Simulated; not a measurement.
**PBE-QIDH/def2-SVP run of C3H5Cl (allyl chloride)**

What is the electronic atomisation energy of C3H5Cl (allyl chloride) at PBE-QIDH/def2-SVP? 

The calculation is run with an electronic-structure code.

42 further runs of the same task are left out: 42 set aside as unsound or not needed.

## (1) The system as given

The species is C3H5Cl (9 atoms), meant as a singlet with charge 0. SMILES: `C=CCCl`. Geometry: relaxed at PBE0-D4/def2-TZVP. This is one conformer, not always the lowest.

Bond lengths: C1–C2 1.325 Å, C2–C3 1.483 Å, C3–Cl4 1.795 Å, C1–H5 1.083 Å, C1–H6 1.085 Å, C2–H7 1.087 Å, C3–H8 1.089 Å, C3–H9 1.090 Å. Some angles: C1–C2–C3 123.4°, C2–C3–Cl4 111.0°, C1–C2–H7 120.5°, C3–C2–H7 116.1°, C2–C1–H5 121.5°, C2–C1–H6 121.4°, C2–C3–H8 111.7°, C2–C3–H9 111.8°, Cl4–C3–H8 107.1°, Cl4–C3–H9 105.6°.

## (2) A single-point energy at PBE-QIDH/def2-SVP

run.yaml

```yaml
crystal:
  periodic: [false, false, false]
  atoms:
    - {symbol: C, position_ang: [-0.295350, 1.315190, -0.447700]}
    - {symbol: C, position_ang: [0.370210, 0.171280, -0.388240]}
    - {symbol: C, position_ang: [0.080190, -0.891510, 0.604460]}
    - {symbol: Cl, position_ang: [-0.392790, -2.419870, -0.209260]}
    - {symbol: H, position_ang: [-0.044240, 2.079040, -1.173800]}
    - {symbol: H, position_ang: [-1.115830, 1.528620, 0.230150]}
    - {symbol: H, position_ang: [1.180420, -0.031190, -1.083310]}
    - {symbol: H, position_ang: [-0.740340, -0.613990, 1.264520]}
    - {symbol: H, position_ang: [0.957740, -1.137570, 1.203200]}
basis:
  gaussian: {orbitals: def2-SVP}
hamiltonian: {xc: {name: PBE-QIDH}}
correlation: {frozen_orbitals: {C: 1, Cl: 5, H: 0}}
accuracy: high
output: {orbitals: {seedname: orbitals}}
```

Started as:

```
$ dft run run.yaml --threads 1 --pin off --max-ram 3480MiB --events-out events.jsonl --progress --plain --runs-dir runs
```

The log of the run:

```text
Warning: RAYON_NUM_THREADS=1 ignored (pool sized by the plan → 1); use --threads N
Functional definition: PBE-QIDH
  name "PBE-QIDH"
  parameter a = 3^(-1/3)
  parameter c = 1/3
  exchange = (1 - a)*pbe_x + a*exact_x
  correlation = (1 - c)*pbe_c + c*(mp2_os + mp2_ss)
1997 factors; integrals over basis functions are off by at most 4.1e-9 eV
mean field evaluation 1: about -15688.7708 eV, gradient 2.5e1 eV
mean field evaluation 2: about -15688.7739 eV, gradient 2.5e1 eV
mean field evaluation 4: about -15690.4620 eV, gradient 1.8e0 eV
mean field evaluation 8: about -15690.4725 eV, gradient 3.1e-2 eV
mean field evaluation 16: about -15690.4725 eV, gradient 1.7e-6 eV
mean field -15690.47246050 eV, -576.6142275392 hartree, gradient 4.7e-8 eV, S^2 0.000000; 0 other end points of the search recorded, 0 dependent functions left out
8 core orbitals not correlated: weight in the atoms' cores, before any rotation towards them, 1.000 or more for the frozen orbitals, at most 0.000 for the correlated occupied ones
reference -15690.47246132 eV, -576.6142275693 hartree; 12, 12 occupied and 65, 65 virtual orbitals, 1997 factors
second order -16.71924937 eV of doubles, -0.00000000 eV of singles
Total energy: -15696.04554444 eV, -576.8190345965 hartree
```

Wall time 9.6 s (1 thread of Arm Neoverse V1, shared host); peak memory 0.27 GiB.

## (3) The C atom

job.yaml

```yaml
crystal:
  periodic: [false, false, false]
  atoms:
    - {symbol: C, position_ang: [0.000000, 0.000000, 0.000000]}
basis:
  gaussian:
    orbitals: def2-SVP
magnetization:
  spin_polarized: true
  initial_magnetization: 2
hamiltonian:
  xc: {name: PBE-QIDH}
correlation:
  frozen_orbitals: {C: 1}
accuracy: high
```

Started as:

```
$ dft run job.yaml --threads 1 --pin off --max-ram 3480MiB --events-out events.jsonl --progress --plain --runs-dir runs
```

The log of the run:

```text
Warning: RAYON_NUM_THREADS=1 ignored (pool sized by the plan → 1); use --threads N
Functional definition: PBE-QIDH
  name "PBE-QIDH"
  parameter a = 3^(-1/3)
  parameter c = 1/3
  exchange = (1 - a)*pbe_x + a*exact_x
  correlation = (1 - c)*pbe_c + c*(mp2_os + mp2_ss)
95 factors; integrals over basis functions are off by at most 1.9e-9 eV
mean field evaluation 1: about -1026.5280 eV, gradient 4.4e0 eV
mean field evaluation 2: about -1026.5283 eV, gradient 4.4e0 eV
mean field evaluation 4: about -1026.6707 eV, gradient 1.0e-1 eV
mean field evaluation 8: about -1026.6708 eV, gradient 2.6e-4 eV
mean field -1026.67075698 eV, -37.7294544164 hartree, gradient 6.0e-8 eV, S^2 2.004073; 0 other end points of the search recorded, 0 dependent functions left out
1 core orbitals not correlated: weight in the atoms' cores, before any rotation towards them, 1.000 or more for the frozen orbitals, at most 0.000 for the correlated occupied ones
reference -1026.67075744 eV, -37.7294544336 hartree; 3, 1 occupied and 10, 12 virtual orbitals, 95 factors
second order -1.55993602 eV of doubles, -0.00000000 eV of singles
Total energy: -1027.19073612 eV, -37.7485632974 hartree
```

It took 0.33 s on 1 thread of Arm Neoverse V1, shared host.

## (4) The Cl atom at the same level

molecule.yaml

```yaml
crystal:
  periodic: [false, false, false]
  atoms:
    - {symbol: Cl, position_ang: [0.000000, 0.000000, 0.000000]}
basis:
  gaussian:
    orbitals: def2-SVP
magnetization:
  spin_polarized: true
  initial_magnetization: 1
hamiltonian:
  xc: {name: PBE-QIDH}
correlation:
  frozen_orbitals: {Cl: 5}
accuracy: high
```

Run the same way, it converges to -459.73865 Eh (log not shown).

## (5) The H atom at the same level

run.yaml

```yaml
crystal:
  periodic: [false, false, false]
  atoms:
    - symbol: H
      position_ang: [0.000000, 0.000000, 0.000000]
basis:
  gaussian:
    orbitals: def2-SVP
magnetization:
  spin_polarized: true
  initial_magnetization: 1
accuracy: high
hamiltonian:
  xc: {name: PBE-QIDH}
correlation:
  frozen_orbitals: {H: 0}
```

Run the same way, it converges to -0.50124 Eh (log not shown).

## (6) Summary of results

Level: PBE-QIDH/def2-SVP, 8 core orbitals frozen.

```
                                     quantity          value
                       molecule: total energy  -576.81903 Eh
  molecule: HOMO energy (SCF part's orbitals)       -9.62 eV
  molecule: LUMO energy (SCF part's orbitals)        2.01 eV
molecule: HOMO–LUMO gap (SCF part's orbitals)       11.63 eV
                         C atom: total energy   -37.74856 Eh
                                 C atom: ⟨S²⟩          2.004
                        Cl atom: total energy  -459.73865 Eh
                                Cl atom: ⟨S²⟩          0.754
                         H atom: total energy    -0.50124 Eh
                                 H atom: ⟨S²⟩          0.750
                electronic atomisation energy      36.150 eV
```

What this shows: Taking the molecule apart into free atoms costs 36.15 eV (3488 kJ/mol), before zero-point energy and without spin-orbit coupling.
